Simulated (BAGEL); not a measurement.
# CH3BClFO (methoxychlorofluoroborane), step by step

Aim: the energy (HF/6-31G*), then the energy (NEVPT2(2,2)/6-31G*) of CH3BClFO (methoxychlorofluoroborane). 

The results are computed with BAGEL 1.2.2.

1 further run of the same task is left out (set aside as unsound or not needed).

## 1. The system as given

CH3BClFO has 8 atoms, charge 0, and is taken as a singlet. SMILES: `COB(F)Cl`. The B3–Cl5 distance was set to 3.354 Å, away from the relaxed value. At this shape a bond of the SMILES string is far longer than usual.

Bond lengths: C1–O2 1.414 Å, O2–B3 1.333 Å, B3–F4 1.320 Å, C1–H6 1.091 Å, C1–H7 1.090 Å, C1–H8 1.091 Å. Angles: C1–O2–B3 126.0°, O2–B3–F4 118.3°, O2–C1–H6 108.6°, O2–C1–H7 108.2°, O2–C1–H8 111.7°, H6–C1–H7 109.1°, H6–C1–H8 109.5°, H7–C1–H8 109.7°.

## 2. The energy at HF/6-31G(d) (density fitting with svp-jkfit, spherical functions) (run 1)

Input file input.json:

```json
{ "bagel" : [

{
  "title" : "molecule",
  "basis" : "6-31gs.json",
  "df_basis" : "svp-jkfit",
  "angstrom" : true,
  "geometry" : [
    { "atom" : "C", "xyz" : [       0.679460,      -1.964052,       0.450985 ] },
    { "atom" : "O", "xyz" : [      -0.104840,      -2.203152,      -0.701115 ] },
    { "atom" : "B", "xyz" : [      -0.764940,      -1.283752,      -1.405015 ] },
    { "atom" : "F", "xyz" : [      -1.449140,      -1.678552,      -2.462415 ] },
    { "atom" : "Cl", "xyz" : [      -0.801800,       1.985600,      -0.658500 ] },
    { "atom" : "H", "xyz" : [       1.718060,      -2.207452,       0.222385 ] },
    { "atom" : "H", "xyz" : [       0.326360,      -2.621452,       1.246085 ] },
    { "atom" : "H", "xyz" : [       0.611160,      -0.924952,       0.776385 ] }
  ]
},

{ "title" : "hf", "charge" : 0 },

{ "title" : "print", "file" : "orbitals.molden", "orbitals" : true }

]}
```

The basis set 6-31G* is read from a file made from the Basis Set Exchange's data (not shown).

Command:

```bash
$ BAGEL_NUM_THREADS=1 BAGEL input.json > input.out
```

Standard output:

```text
* using 1 threads per process

  ===============================================================
  ===============================================================

  *** Geometry ***

  { "atom" : "C", "xyz" : [      1.283993,     -3.711520,      0.852238 ] },
  { "atom" : "O", "xyz" : [     -0.198119,     -4.163354,     -1.324915 ] },
  { "atom" : "B", "xyz" : [     -1.445527,     -2.425940,     -2.655094 ] },
  { "atom" : "F", "xyz" : [     -2.738478,     -3.172004,     -4.653290 ] },
  { "atom" : "Cl", "xyz" : [     -1.515182,      3.752240,     -1.244385 ] },
  { "atom" : "H", "xyz" : [      3.246663,     -4.171480,      0.420247 ] },
  { "atom" : "H", "xyz" : [      0.616731,     -4.953826,      2.354759 ] },
  { "atom" : "H", "xyz" : [      1.154925,     -1.747906,      1.467155 ] },

  Number of auxiliary basis functions:      486

  Since a DF basis is specified, we compute 2- and 3-index integrals:
    o Being stored without compression. Storage requirement is 0.025 GB

  Number of basis functions:       80
  Number of electrons      :       48

    * METHOD: MOLECULE                             0.20

  *** RHF ***

  === Nuclear Repulsion ===
   173.4188585399

      * DIIS with orbital gradients will be used.

  === RHF iteration (6-31gs.json) ===
      0       -697.79691947          0.02074627           0.06
      1       -697.94523186          0.01497014           0.06
      2       -698.04216162          0.00141591           0.06
      3       -698.04388850          0.00036804           0.06
      4       -698.04401875          0.00014709           0.06
      5       -698.04405521          0.00006588           0.06
      6       -698.04406332          0.00002840           0.06
      7       -698.04406453          0.00000849           0.06
      8       -698.04406460          0.00000259           0.06
      9       -698.04406461          0.00000064           0.06
     10       -698.04406461          0.00000023           0.06
     11       -698.04406461          0.00000012           0.06
     12       -698.04406461          0.00000004           0.05
     13       -698.04406461          0.00000002           0.06
     14       -698.04406461          0.00000001           0.06
    * SCF iteration converged.

    * Permanent dipole moment:
           (   -0.795469,     3.187238,    -0.336951) a.u.

    * METHOD: HF                                   1.06

    * METHOD: PRINT                                0.01

  ===============================================================
```

It took 1.4 s on 1 thread of Arm Neoverse V2, shared host; peak memory 0.15 GiB.

## 3. The energy at NEVPT2(2,2)/6-31G(d) (density fitting with svp-jkfit, spherical functions) (run 2)

Input file job.json:

```json
{ "bagel": [

{
  "title": "molecule",
  "basis": "6-31gs.json",
  "df_basis": "svp-jkfit",
  "angstrom": true,
  "geometry": [
    { "atom": "C", "xyz": [       0.679460,      -1.964052,       0.450985 ] },
    { "atom": "O", "xyz": [      -0.104840,      -2.203152,      -0.701115 ] },
    { "atom": "B", "xyz": [      -0.764940,      -1.283752,      -1.405015 ] },
    { "atom": "F", "xyz": [      -1.449140,      -1.678552,      -2.462415 ] },
    { "atom": "Cl", "xyz": [      -0.801800,       1.985600,      -0.658500 ] },
    { "atom": "H", "xyz": [       1.718060,      -2.207452,       0.222385 ] },
    { "atom": "H", "xyz": [       0.326360,      -2.621452,       1.246085 ] },
    { "atom": "H", "xyz": [       0.611160,      -0.924952,       0.776385 ] }
  ]
},

{
  "title": "hf"
},

{
  "title": "nevpt2",
  "nstate": 1,
  "nact": 2,
  "nclosed": 23,
  "active": [24, 25],
  "maxiter": 200,
  "natocc": true,
  "ncore": 9
},

{
  "title": "print",
  "file": "orbitals.molden",
  "orbitals": true
}

]}
```

The basis set 6-31G* is read from a file made from the Basis Set Exchange's data (not shown).

Command:

```bash
$ BAGEL_NUM_THREADS=1 BAGEL job.json > job.out
```

Standard output:

```text
* using 1 threads per process

  ===============================================================
  ===============================================================

  *** Geometry ***

  { "atom" : "C", "xyz" : [      1.283993,     -3.711520,      0.852238 ] },
  { "atom" : "O", "xyz" : [     -0.198119,     -4.163354,     -1.324915 ] },
  { "atom" : "B", "xyz" : [     -1.445527,     -2.425940,     -2.655094 ] },
  { "atom" : "F", "xyz" : [     -2.738478,     -3.172004,     -4.653290 ] },
  { "atom" : "Cl", "xyz" : [     -1.515182,      3.752240,     -1.244385 ] },
  { "atom" : "H", "xyz" : [      3.246663,     -4.171480,      0.420247 ] },
  { "atom" : "H", "xyz" : [      0.616731,     -4.953826,      2.354759 ] },
  { "atom" : "H", "xyz" : [      1.154925,     -1.747906,      1.467155 ] },

  Number of auxiliary basis functions:      486

  Since a DF basis is specified, we compute 2- and 3-index integrals:
    o Being stored without compression. Storage requirement is 0.025 GB

  Number of basis functions:       80
  Number of electrons      :       48

    * METHOD: MOLECULE                             0.23

  *** RHF ***

  === Nuclear Repulsion ===
   173.4188585399

      * DIIS with orbital gradients will be used.

  === RHF iteration (6-31gs.json) ===
      0       -697.79691947          0.02074627           0.06
      1       -697.94523186          0.01497014           0.06
      2       -698.04216162          0.00141591           0.06
      3       -698.04388850          0.00036804           0.06
      4       -698.04401875          0.00014709           0.06
      5       -698.04405521          0.00006588           0.06
      6       -698.04406332          0.00002840           0.07
      7       -698.04406453          0.00000849           0.06
      8       -698.04406460          0.00000259           0.06
      9       -698.04406461          0.00000064           0.07
     10       -698.04406461          0.00000023           0.06
     11       -698.04406461          0.00000012           0.06
     12       -698.04406461          0.00000004           0.06
     13       -698.04406461          0.00000002           0.06
     14       -698.04406461          0.00000001           0.06
    * SCF iteration converged.

    * Permanent dipole moment:
           (   -0.795469,     3.187238,    -0.336951) a.u.

    * METHOD: HF                                   1.09

    * freezing 9 orbitals
  ---------------------------
      CASSCF calculation
  ---------------------------

    ==== Active orbitals : =====
         Orbital 24
         Orbital 25
    ============================

    * nstate   :      1
    * nclosed  :     23
    * nact     :      2
    * nvirt    :     55
  === CASSCF iteration (6-31gs.json) ===

    * Using the second-order algorithm

      0  0      -698.07103073     7.94e-03      0.02

      1  0      -698.09131181     2.26e-03      0.41

      2  0      -698.09361839     1.11e-03      0.42

      3  0      -698.09404079     4.38e-04      0.47

      4  0      -698.09410448     1.63e-04      0.44

      5  0      -698.09411326     5.95e-05      0.44

      6  0      -698.09411444     2.16e-05      0.45

      7  0      -698.09411459     7.83e-06      0.45

      8  0      -698.09411461     2.83e-06      0.43

      9  0      -698.09411461     1.03e-06      0.44

     10  0      -698.09411461     3.71e-07      0.42

     11  0      -698.09411461     1.34e-07      0.41

     12  0      -698.09411461     4.86e-08      0.39

     13  0      -698.09411461     1.76e-08      0.38

     14  0      -698.09411461     6.36e-09      0.33

    * Second-order optimization converged. *

     guess   0:   closed 1.                   open ..

  === FCI iteration ===

      0  0      -698.01309811     8.91e-02      0.00
      1  0      -698.07265151     3.19e-02      0.00
      2  0 *    -698.09411461     4.20e-16      0.00

     * ci vector, state   0, <S^2> = 0.0000
       2.     0.8944214366
       .2    -0.4472251041

  === DF-NEVPT2 calculation ===

    * 3-index integral transformation done
    * assembly done

      NEVPT2 correlation energy:   -0.6435171082      0.16

          (+0)     -0.5615377356
          (+0)'    -0.0153298515
          (+1)     -0.0250108775
          (+1)'    -0.0000000000
          (+2)     -0.0004228545
          (-1)     -0.0401842595
          (-1)'     0.0000000000
          (-2)     -0.0010315296

      NEVPT2 total energy:       -698.7376317231

    * METHOD: NEVPT2                               6.31

    * METHOD: PRINT                                0.01

  ===============================================================
```

Wall time 7.8 s (1 thread of Arm Neoverse V2, shared host); peak memory 0.15 GiB.

## 4. Summary of results

| quantity | value |
| --- | --- |
| run 1, HF/6-31G*: total energy | -698.04406 Eh |
| run 1, HF/6-31G*: dipole moment | 8.39 D |
| run 1, HF/6-31G*: HOMO energy | -9.66 eV |
| run 1, HF/6-31G*: LUMO energy | -1.67 eV |
| run 1, HF/6-31G*: HOMO–LUMO gap | 7.99 eV |
| run 2, NEVPT2(2,2)/6-31G*: total energy | -698.73763 Eh |
